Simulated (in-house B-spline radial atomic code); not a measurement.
**Lv⁷²⁺: excited configurations in jj coupling**

Aim: the energies of several excited configurations of Lv⁷²⁺ above a reference configuration, each from its own self-consistent run.

Program: in-house B-spline radial atomic code version 1. Level of theory: Dirac-Hartree-Fock, average of configuration, Fermi nucleus, basis-set limit. These are calculated values, not measurements, unless marked.

## 1. The system

```
element       : livermorium (Z = 116)
charge        : +72
electrons     : 44
configuration : 1s2 2s2 2p6 3s2 3p6 3d10 4s2 4p6 4d-4 4d+4
Hamiltonian   : Dirac-Coulomb
nucleus       : Fermi, rms radius 6.123 fm
```

In configurations, a minus sign after the shell means j = l − 1/2 and a plus sign j = l + 1/2; the count of electrons follows.

The configuration is taken from the isoelectronic series, and need not be the lowest at this charge.

The run's settings:

```ini
Z = 116
electrons = 44.0
configuration = 1s2 2s2 2p6 3s2 3p6 3d10 4s2 4p6 4d-4 4d+4
hamiltonian = dirac
method = hf
spin_polarised = False
nucleus = fermi
rms_radius = 6.122588435307758
mass_number = 293
atomic_mass = 293.204583
speed_of_light = 137.035999084
```

This reference run was done before. Its total energy is -47655.875872 hartree, and its levels are (the highest eight at most):

```
orbital  occupation  energy (eV)  <r> (bohr)
  3p3/2           4     -12585.1      0.1152
  3d3/2           4     -11794.6     0.09801
  3d5/2           6     -11246.0      0.1045
  4s1/2           2     -7517.08      0.2038
  4p1/2           2     -7273.60      0.1981
  4p3/2           4     -6148.29      0.2338
  4d3/2           4     -5779.42      0.2216
  4d5/2           4     -5591.69      0.2304
```

## 2. 1s2 2s2 2p6 3s2 3p6 3d-3 3d+6 4s2 4p6 4d-3 4d+5 6f-1

The settings differ from step 1 so:

```diff
@@ -2,3 +2,3 @@
 electrons = 44.0
-configuration = 1s2 2s2 2p6 3s2 3p6 3d10 4s2 4p6 4d-4 4d+4
+configuration = 1s2 2s2 2p6 3s2 3p6 3d-3 3d+6 4s2 4p6 4d-3 4d+5 6f-1
 hamiltonian = dirac
```

Results of the run (chosen fields of its result record, rounded):

```text
{
  "status": "converged",
  "iterations": 17,
  "energy [hartree]": {"total": -47296.5587353, "kinetic": 72621.0384342, "nuclear": -127208.030329, "coulomb": 7806.15298793, "exact_exchange": -515.719828301},
  "breit [hartree]": {"gaunt": 97.25365, "retardation": -9.446158, "frequency_dependence": -2.983044},
  "qed [hartree]": {"uehling": -40.64437, "wichmann_kroll": 2.61029},
  "recoil [hartree]": 0.04278524,
  "orbitals [hartree, bohr; first row names the columns]": [
    ["name", "occ", "eps", "<r>"],
    ["1s1/2", 2.0, -7970.3367, 0.0091515],
    ["2s1/2", 2.0, -1795.5973, 0.037446],
    ["2p1/2", 2.0, -1757.3673, 0.028669],
    ["2p3/2", 4.0, -1267.2445, 0.042755],
    ["3s1/2", 2.0, -609.83166, 0.09896],
    ["3p1/2", 2.0, -590.81638, 0.091013],
    ["3p3/2", 4.0, -467.92333, 0.11482],
    ["3d3/2", 3.0, -413.28756, 0.090663],
    ["3d5/2", 6.0, -419.33513, 0.10395],
    ["4s1/2", 2.0, -279.4512, 0.20276],
    ["4p1/2", 2.0, -270.26949, 0.19693],
    ["4p3/2", 4.0, -228.84428, 0.23226],
    ["4d3/2", 3.0, -241.59281, 0.2267],
    ["4d5/2", 5.0, -208.37796, 0.22846],
    ["6f5/2", 1.0, -80.195577, 0.59988]
  ],
  "sum_r [bohr^k]": {"-1": 1097.918, "1": 6.207164, "2": 1.529414},
  "energy_minus_base [hartree]": 359.317137
}
```

It took 1.1 s on 1 thread, shared host.

energy_minus_base is the energy less that of the reference run.

Radial density 4πr²n(r) and radial functions P(r) = rR(r):

```
r (bohr)      4πr²n   3d5/2    4d5/2    6f5/2
 0.00104      96.90  0.0002   0.0001   0.0000
 0.00156      135.1  0.0006   0.0004   0.0000
 0.00233      175.9  0.0018   0.0013   0.0000
 0.00347      209.1  0.0055   0.0038   0.0000
 0.00518      221.0  0.0162   0.0113   0.0002
 0.00773      204.5  0.0467   0.0325   0.0007
  0.0115      181.3  0.1278   0.0884   0.0026
  0.0172      194.1  0.3312   0.2271   0.0099
  0.0257      232.1  0.7764   0.5230   0.0353
  0.0383      213.4  1.5716   1.0161   0.1138
  0.0572      189.7  2.6011   1.5100   0.3166
  0.0854      217.4  3.1993   1.2978   0.6853
   0.127      128.1  2.5782  -0.2780   0.9435
   0.190      104.6  1.1153  -2.1647   0.2988
   0.284      59.33  0.1981  -1.9812  -1.0334
   0.423      3.938  0.0103  -0.5724  -0.2052
   0.632      2.620  0.0001  -0.0370   1.6144
   0.943     0.3905  0.0000  -0.0003   0.6249
    1.41  0.0005663  0.0000   0.0000   0.0238
    2.10  2.181e-09  0.0000   0.0000   0.0000
```

On the record's full grid the radial density has clear maxima near r = 0.0052, 0.031, 0.085, 0.19, 0.63 bohr.

## 3. Run with 1s2 2s2 2p6 3s2 3p6 3d10 4s2 4p-2 4p+3 4d-2 4d+6 6f+1

The settings differ from step 2 so:

```diff
@@ -2,3 +2,3 @@
 electrons = 44.0
-configuration = 1s2 2s2 2p6 3s2 3p6 3d-3 3d+6 4s2 4p6 4d-3 4d+5 6f-1
+configuration = 1s2 2s2 2p6 3s2 3p6 3d10 4s2 4p-2 4p+3 4d-2 4d+6 6f+1
 hamiltonian = dirac
```

Results of the run:

```text
{
  "status": "converged",
  "iterations": 8,
  "energy [hartree]": {"total": -47495.4941782, "kinetic": 72812.5957094, "nuclear": -127716.334003, "coulomb": 7932.60966746, "exact_exchange": -524.365551908},
  "breit [hartree]": {"gaunt": 97.74602, "retardation": -9.476679, "frequency_dependence": -2.92997},
  "qed [hartree]": {"uehling": -40.62808, "wichmann_kroll": 2.609088},
  "recoil [hartree]": 0.04265432,
  "orbitals [hartree, bohr; first row names the columns]": [
    ["name", "occ", "eps", "<r>"],
    ["1s1/2", 2.0, -7965.7216, 0.0091512],
    ["2s1/2", 2.0, -1790.7529, 0.037454],
    ["2p1/2", 2.0, -1752.6518, 0.028676],
    ["2p3/2", 4.0, -1262.4104, 0.042777],
    ["3s1/2", 2.0, -606.67651, 0.099165],
    ["3p1/2", 2.0, -587.9275, 0.091212],
    ["3p3/2", 4.0, -465.11376, 0.11527],
    ["3d3/2", 4.0, -435.94767, 0.098055],
    ["3d5/2", 6.0, -416.16702, 0.10424],
    ["4s1/2", 2.0, -278.0041, 0.20336],
    ["4p1/2", 2.0, -268.6854, 0.19758],
    ["4p3/2", 3.0, -228.0666, 0.23296],
    ["4d3/2", 2.0, -214.20571, 0.22072],
    ["4d5/2", 6.0, -207.24043, 0.22964],
    ["6f7/2", 1.0, -79.467001, 0.60632]
  ],
  "sum_r [bohr^k]": {"-1": 1102.3, "1": 6.10754, "2": 1.500491},
  "energy_minus_base [hartree]": 160.381694
}
```

It took 0.63 s on 1 thread, shared host.

## 4. Run with 1s2 2s2 2p6 3s2 3p6 3d-4 3d+5 4s2 4p6 4d-3 4d+5 5g+1

The settings differ from step 3 so:

```diff
@@ -2,3 +2,3 @@
 electrons = 44.0
-configuration = 1s2 2s2 2p6 3s2 3p6 3d10 4s2 4p-2 4p+3 4d-2 4d+6 6f+1
+configuration = 1s2 2s2 2p6 3s2 3p6 3d-4 3d+5 4s2 4p6 4d-3 4d+5 5g+1
 hamiltonian = dirac
```

Results of the run:

```text
{
  "status": "converged",
  "iterations": 16,
  "energy [hartree]": {"total": -47346.2765112, "kinetic": 72710.6592612, "nuclear": -127397.443041, "coulomb": 7857.27085585, "exact_exchange": -516.763587526},
  "breit [hartree]": {"gaunt": 97.49125, "retardation": -9.445212, "frequency_dependence": -2.966501},
  "qed [hartree]": {"uehling": -40.64171, "wichmann_kroll": 2.610137},
  "recoil [hartree]": 0.04286488,
  "orbitals [hartree, bohr; first row names the columns]": [
    ["name", "occ", "eps", "<r>"],
    ["1s1/2", 2.0, -7968.6868, 0.0091515],
    ["2s1/2", 2.0, -1794.1011, 0.03745],
    ["2p1/2", 2.0, -1756.0556, 0.02868],
    ["2p3/2", 4.0, -1265.57, 0.042754],
    ["3s1/2", 2.0, -608.69172, 0.098975],
    ["3p1/2", 2.0, -590.31522, 0.091016],
    ["3p3/2", 4.0, -466.57041, 0.11486],
    ["3d3/2", 4.0, -438.38118, 0.097694],
    ["3d5/2", 5.0, -393.56006, 0.09662],
    ["4s1/2", 2.0, -278.42653, 0.20285],
    ["4p1/2", 2.0, -269.2857, 0.19697],
    ["4p3/2", 4.0, -227.85447, 0.23246],
    ["4d3/2", 3.0, -214.33347, 0.21986],
    ["4d5/2", 5.0, -232.06639, 0.23608],
    ["5g9/2", 1.0, -110.00695, 0.35444]
  ],
  "sum_r [bohr^k]": {"-1": 1099.551, "1": 5.958791, "2": 1.258927},
  "energy_minus_base [hartree]": 309.599361
}
```

It took 1 s on 1 thread, shared host.

## 5. Run with 1s2 2s2 2p6 3s2 3p6 3d10 4s2 4p6 4d-3 4d+4 8g-1

The settings differ from step 4 so:

```diff
@@ -2,3 +2,3 @@
 electrons = 44.0
-configuration = 1s2 2s2 2p6 3s2 3p6 3d-4 3d+5 4s2 4p6 4d-3 4d+5 5g+1
+configuration = 1s2 2s2 2p6 3s2 3p6 3d10 4s2 4p6 4d-3 4d+4 8g-1
 hamiltonian = dirac
```

Results of the run:

```text
{
  "status": "converged",
  "iterations": 8,
  "energy [hartree]": {"total": -47486.2951085, "kinetic": 72835.4869901, "nuclear": -127695.440738, "coulomb": 7898.58057685, "exact_exchange": -524.921937374},
  "breit [hartree]": {"gaunt": 97.99153, "retardation": -9.501141, "frequency_dependence": -2.975508},
  "qed [hartree]": {"uehling": -40.62734, "wichmann_kroll": 2.60922},
  "recoil [hartree]": 0.04276568,
  "orbitals [hartree, bohr; first row names the columns]": [
    ["name", "occ", "eps", "<r>"],
    ["1s1/2", 2.0, -7966.0044, 0.0091515],
    ["2s1/2", 2.0, -1791.4845, 0.037457],
    ["2p1/2", 2.0, -1753.3372, 0.028683],
    ["2p3/2", 4.0, -1263.1246, 0.042776],
    ["3s1/2", 2.0, -607.59062, 0.09915],
    ["3p1/2", 2.0, -588.85402, 0.091203],
    ["3p3/2", 4.0, -466.01039, 0.11513],
    ["3d3/2", 4.0, -436.99499, 0.098025],
    ["3d5/2", 6.0, -416.90636, 0.10435],
    ["4s1/2", 2.0, -278.98155, 0.20337],
    ["4p1/2", 2.0, -269.8447, 0.19758],
    ["4p3/2", 4.0, -228.5053, 0.23307],
    ["4d3/2", 3.0, -215.06191, 0.22063],
    ["4d5/2", 4.0, -208.13313, 0.22943],
    ["8g7/2", 1.0, -42.745133, 1.1408]
  ],
  "sum_r [bohr^k]": {"-1": 1102.12, "1": 6.635751, "2": 2.55329},
  "energy_minus_base [hartree]": 169.580764
}
```

It took 0.64 s on 1 thread, shared host.

## 6. 1s2 2s2 2p6 3s2 3p6 3d10 4s2 4p6 4d-2 4d+5 8p-1

The settings differ from step 5 so:

```diff
@@ -2,3 +2,3 @@
 electrons = 44.0
-configuration = 1s2 2s2 2p6 3s2 3p6 3d10 4s2 4p6 4d-3 4d+4 8g-1
+configuration = 1s2 2s2 2p6 3s2 3p6 3d10 4s2 4p6 4d-2 4d+5 8p-1
 hamiltonian = dirac
```

Results of the run:

```text
{
  "status": "converged",
  "iterations": 8,
  "energy [hartree]": {"total": -47487.9885594, "kinetic": 72837.0857495, "nuclear": -127696.264363, "coulomb": 7896.5737482, "exact_exchange": -525.383694246},
  "breit [hartree]": {"gaunt": 97.97075, "retardation": -9.507946, "frequency_dependence": -2.978341},
  "qed [hartree]": {"uehling": -40.6355, "wichmann_kroll": 2.60983},
  "recoil [hartree]": 0.04270492,
  "orbitals [hartree, bohr; first row names the columns]": [
    ["name", "occ", "eps", "<r>"],
    ["1s1/2", 2.0, -7966.0677, 0.0091515],
    ["2s1/2", 2.0, -1791.5834, 0.037456],
    ["2p1/2", 2.0, -1753.3712, 0.028681],
    ["2p3/2", 4.0, -1263.2866, 0.042776],
    ["3s1/2", 2.0, -607.66146, 0.099148],
    ["3p1/2", 2.0, -588.8893, 0.091203],
    ["3p3/2", 4.0, -466.09654, 0.11514],
    ["3d3/2", 4.0, -436.92857, 0.098036],
    ["3d5/2", 6.0, -417.05548, 0.10434],
    ["4s1/2", 2.0, -279.01244, 0.20334],
    ["4p1/2", 2.0, -269.56498, 0.19752],
    ["4p3/2", 4.0, -228.66929, 0.23299],
    ["4d3/2", 2.0, -215.04195, 0.22059],
    ["4d5/2", 5.0, -208.17806, 0.22937],
    ["8p1/2", 1.0, -51.266374, 1.0553]
  ],
  "sum_r [bohr^k]": {"-1": 1102.127, "1": 6.558074, "2": 2.327625},
  "energy_minus_base [hartree]": 167.887313
}
```

It took 0.57 s on 1 thread, shared host.

## 7. Run with 1s2 2s2 2p6 3s2 3p6 3d10 4s2 4p6 4d-2 4d+6

The settings differ from step 6 so:

```diff
@@ -2,3 +2,3 @@
 electrons = 44.0
-configuration = 1s2 2s2 2p6 3s2 3p6 3d10 4s2 4p6 4d-2 4d+5 8p-1
+configuration = 1s2 2s2 2p6 3s2 3p6 3d10 4s2 4p6 4d-2 4d+6
 hamiltonian = dirac
```

Results of the run:

```text
{
  "status": "converged",
  "iterations": 8,
  "energy [hartree]": {"total": -47642.3398837, "kinetic": 72975.0701427, "nuclear": -128125.376156, "coulomb": 8040.75734531, "exact_exchange": -532.791215678},
  "breit [hartree]": {"gaunt": 98.14358, "retardation": -9.544777, "frequency_dependence": -2.983271},
  "qed [hartree]": {"uehling": -40.62126, "wichmann_kroll": 2.608827},
  "recoil [hartree]": 0.0427633,
  "orbitals [hartree, bohr; first row names the columns]": [
    ["name", "occ", "eps", "<r>"],
    ["1s1/2", 2.0, -7962.2489, 0.0091514],
    ["2s1/2", 2.0, -1787.7352, 0.037459],
    ["2p1/2", 2.0, -1749.4646, 0.028682],
    ["2p3/2", 4.0, -1259.4991, 0.042782],
    ["3s1/2", 2.0, -604.2407, 0.099197],
    ["3p1/2", 2.0, -585.39066, 0.091257],
    ["3p3/2", 4.0, -462.79933, 0.11524],
    ["3d3/2", 4.0, -433.46305, 0.098131],
    ["3d5/2", 6.0, -413.72237, 0.10433],
    ["4s1/2", 2.0, -276.4, 0.20379],
    ["4p1/2", 2.0, -266.82237, 0.198],
    ["4p3/2", 4.0, -226.36461, 0.23366],
    ["4d3/2", 2.0, -212.44822, 0.2214],
    ["4d5/2", 6.0, -205.67229, 0.23036]
  ],
  "sum_r [bohr^k]": {"-1": 1105.826, "1": 5.745202, "2": 1.150145},
  "energy_minus_base [hartree]": 13.5359885
}
```

Run time: 0.47 s. Hardware: 1 thread, shared host.

## 8. The excitation energies

| net move | configuration | energy above the reference (eV) | largest <r> (bohr) |
| --- | --- | --- | --- |
| 2×4d3/2 → 2×4d5/2 | 1s2 2s2 2p6 3s2 3p6 3d10 4s2 4p6 4d-2 4d+6 | 368.33 | 0.234 |
| 2×4d3/2, 4p3/2 → 2×4d5/2, 6f7/2 | 1s2 2s2 2p6 3s2 3p6 3d10 4s2 4p-2 4p+3 4d-2 4d+6 6f+1 | 4364.21 | 0.606 |
| 2×4d3/2 → 4d5/2, 8p1/2 | 1s2 2s2 2p6 3s2 3p6 3d10 4s2 4p6 4d-2 4d+5 8p-1 | 4568.45 | 1.06 |
| 4d3/2 → 8g7/2 | 1s2 2s2 2p6 3s2 3p6 3d10 4s2 4p6 4d-3 4d+4 8g-1 | 4614.53 | 1.14 |
| 3d5/2, 4d3/2 → 4d5/2, 5g9/2 | 1s2 2s2 2p6 3s2 3p6 3d-4 3d+5 4s2 4p6 4d-3 4d+5 5g+1 | 8424.63 | 0.354 |
| 3d3/2, 4d3/2 → 4d5/2, 6f5/2 | 1s2 2s2 2p6 3s2 3p6 3d-3 3d+6 4s2 4p6 4d-3 4d+5 6f-1 | 9777.52 | 0.600 |

What this shows: The lowest of them is 2×4d3/2 → 2×4d5/2 at 368.33 eV and the highest 3d3/2, 4d3/2 → 4d5/2, 6f5/2 at 9777.52 eV. 2 of them lie more than 2 % above the ionisation threshold that Koopmans' theorem gives (5591.69 eV), where such states can decay by emitting an electron. Two partly filled shells share a symmetry and can mix in the average, which may lower the energy, for: 3d5/2, 4d3/2 → 4d5/2, 5g9/2; 3d3/2, 4d3/2 → 4d5/2, 6f5/2. These are averages over configurations, without correlation, not spectroscopic levels.
